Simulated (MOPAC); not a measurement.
**CH6BCl2P (SMILES C[B-]([PH3+])(Cl)Cl): PM6**

Aim: the adiabatic ionisation energy of CH6BCl2P at PM6, from 2 runs. 

Program for the calculation: MOPAC 23.2.5.

6 further runs of the same task are left out: 6 set aside as unsound or not needed.

**1. Starting point**

The species is CH6BCl2P (11 atoms), meant as a singlet with charge 0. SMILES: `C[B-]([PH3+])(Cl)Cl`. All atoms were displaced at random from a relaxed shape. The run starts from this shape.

Bond lengths: C1–B2 1.608 Å, B2–P3 1.972 Å, B2–Cl4 1.860 Å, B2–Cl5 1.839 Å, C1–H6 1.090 Å, C1–H7 1.097 Å, C1–H8 1.061 Å, P3–H9 1.410 Å, P3–H10 1.412 Å, P3–H11 1.434 Å. Some angles: C1–B2–P3 110.4°, C1–B2–Cl4 113.8°, C1–B2–Cl5 115.2°, P3–B2–Cl4 101.5°, P3–B2–Cl5 100.9°, Cl4–B2–Cl5 113.2°, B2–C1–H6 111.4°, B2–C1–H7 106.9°, B2–C1–H8 113.0°, B2–P3–H9 119.7°.

**2. A structure relaxation at PM6**

File mol.mop:

```
CYCLES=300 DISP GNORM=0.01 MULLIK CHARGE=0 GRADIENTS EF PM6 AUX(PRECISION=6) T=10M THREADS=1
job CH6BCl2P

C     -1.454750     0.285159     0.432499
B     -0.183490     0.462844    -0.535616
P      1.337301    -0.605030     0.123173
Cl    -0.430163    -0.250114    -2.235854
Cl     0.557392     2.145398    -0.556054
H     -1.240001     0.641086     1.440010
H     -2.260586     0.901400     0.015475
H     -1.812715    -0.713424     0.468276
H      1.891481    -0.325531     1.389739
H      2.474218    -0.515013    -0.709469
H      1.212582    -2.030805     0.214505
```

On the command line:

```
$ mopac mol.mop
```

mol.out:

```text
MOPAC v23.2.5
PM6 CALCULATION RESULTS
[...]
 *  GNORM      - EXIT WHEN GRADIENT NORM DROPS BELOW 0.010
[...]
           Empirical Formula: C H6 B P Cl2  =    11 atoms
      MOLECULAR POINT GROUP   :   C1
[...]
 CYCLE:     1 TIME:   0.008 TIME LEFT: 10.00M  GRAD.:   117.051 HEAT: -50.84350
[...]
 CYCLE:    67 TIME:   0.004 TIME LEFT:  9.99M  GRAD.:     0.014 HEAT: -67.99617
[...]
     SCF FIELD WAS ACHIEVED
[...]
                              SUM =        -67.99617 KCAL/MOL = FINAL HEAT OF FORMATION
          TOTAL ENERGY            =       -913.29771 EV
          ELECTRONIC ENERGY       =      -3014.43467 EV
          CORE-CORE REPULSION     =       2101.13697 EV
          COSMO AREA              =        147.54 SQUARE ANGSTROMS
          COSMO VOLUME            =        144.72 CUBIC ANGSTROMS
          GRADIENT NORM           =          0.01389          =       0.00419 PER ATOM
          IONIZATION POTENTIAL    =          9.902842 EV
          HOMO LUMO ENERGIES (EV) =         -9.903 -0.041
          NO. OF FILLED LEVELS    =         16
          MOLECULAR WEIGHT        =        130.7482         POINT GROUP:  Cs
[...]
                             CARTESIAN COORDINATES
   1    C       -1.391009879     0.277459972     0.418189394
   2    B       -0.216877924     0.520808840    -0.612254952
   3    P        1.506505345    -0.781988009     0.257693961
   4   Cl       -0.524652950    -0.093395323    -2.285783864
   5   Cl        0.409301537     2.216951898    -0.675440856
   6    H       -1.160686292     0.634149789     1.420831805
   7    H       -2.230967662     0.877144487     0.041963474
   8    H       -1.722057225    -0.759207562     0.452573677
   9    H        1.886689758    -0.379376187     1.595432226
  10    H        2.738189151    -0.772096527    -0.504155372
  11    H        1.143836373    -2.179031862     0.370746366
           Empirical Formula: C H6 B P Cl2  =    11 atoms
[...]
              NET ATOMIC CHARGES AND DIPOLE CONTRIBUTIONS
  ATOM NO.   TYPE          CHARGE      No. of ELECS.   s-Pop       p-Pop       d-Pop
    1          C          -0.566005        4.5660     1.09116     3.47485
    2          B           0.238416        2.7616     0.99619     1.76539
    3          P           0.162195        4.8378     1.46332     3.35735     0.01714
    4         Cl          -0.253964        7.2540     1.99194     5.25844     0.00358
    5         Cl          -0.254076        7.2541     1.99194     5.25855     0.00358
    6          H           0.153811        0.8462     0.84619
    7          H           0.178086        0.8219     0.82191
    8          H           0.153736        0.8463     0.84626
    9          H           0.061542        0.9385     0.93846
   10          H           0.064857        0.9351     0.93514
   11          H           0.061403        0.9386     0.93860
 DIPOLE           X         Y         Z       TOTAL
 POINT-CHG.     2.558    -3.696     3.819     5.898
 HYBRID         0.943    -0.671     0.416     1.230
 SUM            3.501    -4.367     4.235     7.019
[...]
 * JOB ENDED NORMALLY *
[...]
```

Wall time 0.34 s (1 thread of Arm Neoverse V1, shared host).

Step by step:

```tsv
step	energy from the first frame kept (eV)	largest force (eV/Å)
0	0.0000	3.4646
3	-0.5195	1.8383
6	-0.6443	0.5420
9	-0.6914	0.7961
12	-0.7293	0.2826
15	-0.7347	0.1060
18	-0.7382	0.0702
21	-0.7405	0.0505
24	-0.7423	0.0602
27	-0.7433	0.0376
30	-0.7436	0.0139
33	-0.7438	0.0091
36	-0.7438	0.0041
39	-0.7438	0.0032
42	-0.7438	0.0036
45	-0.7438	0.0038
48	-0.7438	0.0022
51	-0.7438	0.0018
54	-0.7438	0.0008
57	-0.7438	0.0007
60	-0.7438	0.0005
63	-0.7438	0.0004
66	-0.7438	0.0004
```

After the run. Bond lengths: C1–B2 1.581 Å, B2–Cl4 1.809 Å, B2–Cl5 1.809 Å, C1–H6 1.089 Å, C1–H7 1.098 Å, C1–H8 1.089 Å, P3–H9 1.448 Å, P3–H10 1.448 Å, P3–H11 1.448 Å. Some angles: C1–B2–Cl4 115.1°, C1–B2–Cl5 115.1°, Cl4–B2–Cl5 110.2°, B2–C1–H6 113.1°, B2–C1–H7 105.1°, B2–C1–H8 113.1°, H6–C1–H7 107.4°, H6–C1–H8 110.3°, H7–C1–H8 107.3°, H9–P3–H10 105.1°.

**3. The doublet cation: a geometry optimisation at PM6**

File input.mop:

```
PM6 CHARGE=1 UHF DOUBLET CYCLES=300 GNORM=0.05 DISP AUX(PRECISION=6) THREADS=1
PM6 optimise

C -1.391010 1 0.277460 1 0.418189 1
B -0.216878 1 0.520809 1 -0.612255 1
P 1.506505 1 -0.781988 1 0.257694 1
Cl -0.524653 1 -0.093395 1 -2.285784 1
Cl 0.409302 1 2.216952 1 -0.675441 1
H -1.160686 1 0.634150 1 1.420832 1
H -2.230968 1 0.877144 1 0.041963 1
H -1.722057 1 -0.759208 1 0.452574 1
H 1.886690 1 -0.379376 1 1.595432 1
H 2.738189 1 -0.772097 1 -0.504155 1
H 1.143836 1 -2.179032 1 0.370746 1
```

On the command line:

```
$ mopac input.mop
```

input.out (excerpt; [...] marks lines left out):

```text
MOPAC v23.2.5
PM6 CALCULATION RESULTS
[...]
 *  GNORM      - EXIT WHEN GRADIENT NORM DROPS BELOW 0.050
[...]
           Empirical Formula: C H6 B P Cl2  =    11 atoms
      MOLECULAR POINT GROUP   :   Cs
[...]
 CYCLE:     1 TIME:   0.020 TIME LEFT:  2.00D  GRAD.:    68.469 HEAT:  156.1552
[...]
 CYCLE:    34 TIME:   0.008 TIME LEFT:  2.00D  GRAD.:     0.042 HEAT:  145.6535
[...]
     SCF FIELD WAS ACHIEVED
[...]
                              SUM =        145.65348 KCAL/MOL = FINAL HEAT OF FORMATION
          TOTAL ENERGY            =       -904.03298 EV
          ELECTRONIC ENERGY       =      -3027.34825 EV
          CORE-CORE REPULSION     =       2123.31526 EV
          COSMO AREA              =        146.23 SQUARE ANGSTROMS
          COSMO VOLUME            =        143.76 CUBIC ANGSTROMS
          GRADIENT NORM           =          0.04239          =       0.01278 PER ATOM
          IONIZATION POTENTIAL    =         14.955101 EV
          ALPHA SOMO LUMO (EV)    =        -14.997 -5.650
          BETA  SOMO LUMO (EV)    =        -14.955 -8.028
          NO. OF ALPHA ELECTRONS  =         16
          NO. OF BETA  ELECTRONS  =         15
          MOLECULAR WEIGHT        =        130.7482         POINT GROUP:  Cs
[...]
                             CARTESIAN COORDINATES
[...]
              NET ATOMIC CHARGES AND DIPOLE CONTRIBUTIONS
  ATOM NO.   TYPE          CHARGE      No. of ELECS.   s-Pop       p-Pop       d-Pop
    1          C          -0.360209        4.3602     1.15847     3.20174
    2          B           0.025906        2.9741     1.03499     1.93910
    3          P           0.338319        4.6617     1.38869     3.25463     0.01837
    4         Cl           0.049448        6.9506     1.99211     4.95375     0.00469
    5         Cl           0.042165        6.9578     1.99212     4.96108     0.00464
    6          H           0.185499        0.8145     0.81450
    7          H           0.202745        0.7973     0.79726
    8          H           0.184449        0.8156     0.81555
    9          H           0.108662        0.8913     0.89134
   10          H           0.114844        0.8852     0.88516
   11          H           0.108173        0.8918     0.89183
 DIPOLE           X         Y         Z       TOTAL
 POINT-CHG.     2.522    -4.215     4.498     6.660
[...]
                    (S**2)  =    0.763113
[...]
 * JOB ENDED NORMALLY *
[...]
```

It took 0.32 s on 1 thread of Arm Neoverse V1, shared host.

The path in brief:

```tsv
step	energy from the first frame kept (eV)	largest force (eV/Å)
0	0.0000	2.3601
2	-0.1928	1.4220
4	-0.3640	1.1392
6	-0.4306	0.3981
8	-0.4428	0.4532
10	-0.4502	0.1398
12	-0.4529	0.0670
14	-0.4546	0.0890
16	-0.4551	0.0216
18	-0.4553	0.0113
20	-0.4553	0.0065
22	-0.4553	0.0067
24	-0.4553	0.0061
26	-0.4554	0.0102
28	-0.4554	0.0040
30	-0.4554	0.0023
32	-0.4554	0.0018
33	-0.4554	0.0008
```

After the run. Bond lengths: C1–B2 1.806 Å, B2–P3 2.183 Å, B2–Cl4 1.746 Å, B2–Cl5 1.746 Å, C1–H6 1.088 Å, C1–H7 1.093 Å, C1–H8 1.088 Å, P3–H9 1.450 Å, P3–H10 1.451 Å, P3–H11 1.450 Å. Some angles: C1–B2–P3 104.8°, C1–B2–Cl4 100.2°, C1–B2–Cl5 101.1°, P3–B2–Cl4 115.1°, P3–B2–Cl5 115.1°, Cl4–B2–Cl5 117.1°, B2–C1–H6 103.2°, B2–C1–H7 106.4°, B2–C1–H8 104.5°, B2–P3–H9 110.9°.

**4. Results**

At PM6:

| quantity | value |
| --- | --- |
| run 1, PM6: total energy at the end | -33.56307 Eh |
| run 1, PM6: dipole moment | 7.02 D |
| run 1, PM6: HOMO energy | -9.90 eV |
| run 1, PM6: LUMO energy | -0.04 eV |
| run 1, PM6: HOMO–LUMO gap | 9.86 eV |
| run 1, PM6: heat of formation | -68.0 kcal/mol |
| doublet cation: total energy at the end | -33.22260 Eh |
| doublet cation: HOMO energy (over α and β) | -14.96 eV |
| doublet cation: LUMO energy (over α and β) | -8.03 eV |
| doublet cation: heat of formation | 145.7 kcal/mol |
| doublet cation: ⟨S²⟩ | 0.763 |
| adiabatic ionisation energy (to the doublet cation, no zero-point term) | 9.265 eV |

The adiabatic ionisation energy (to the doublet cation, no zero-point term) is 9.26 eV (894 kJ/mol). The optimisation (run 1, PM6) took 66 steps and changed the energy by -0.744 eV. The optimisation (doublet cation) took 33 steps and changed the energy by -0.455 eV.
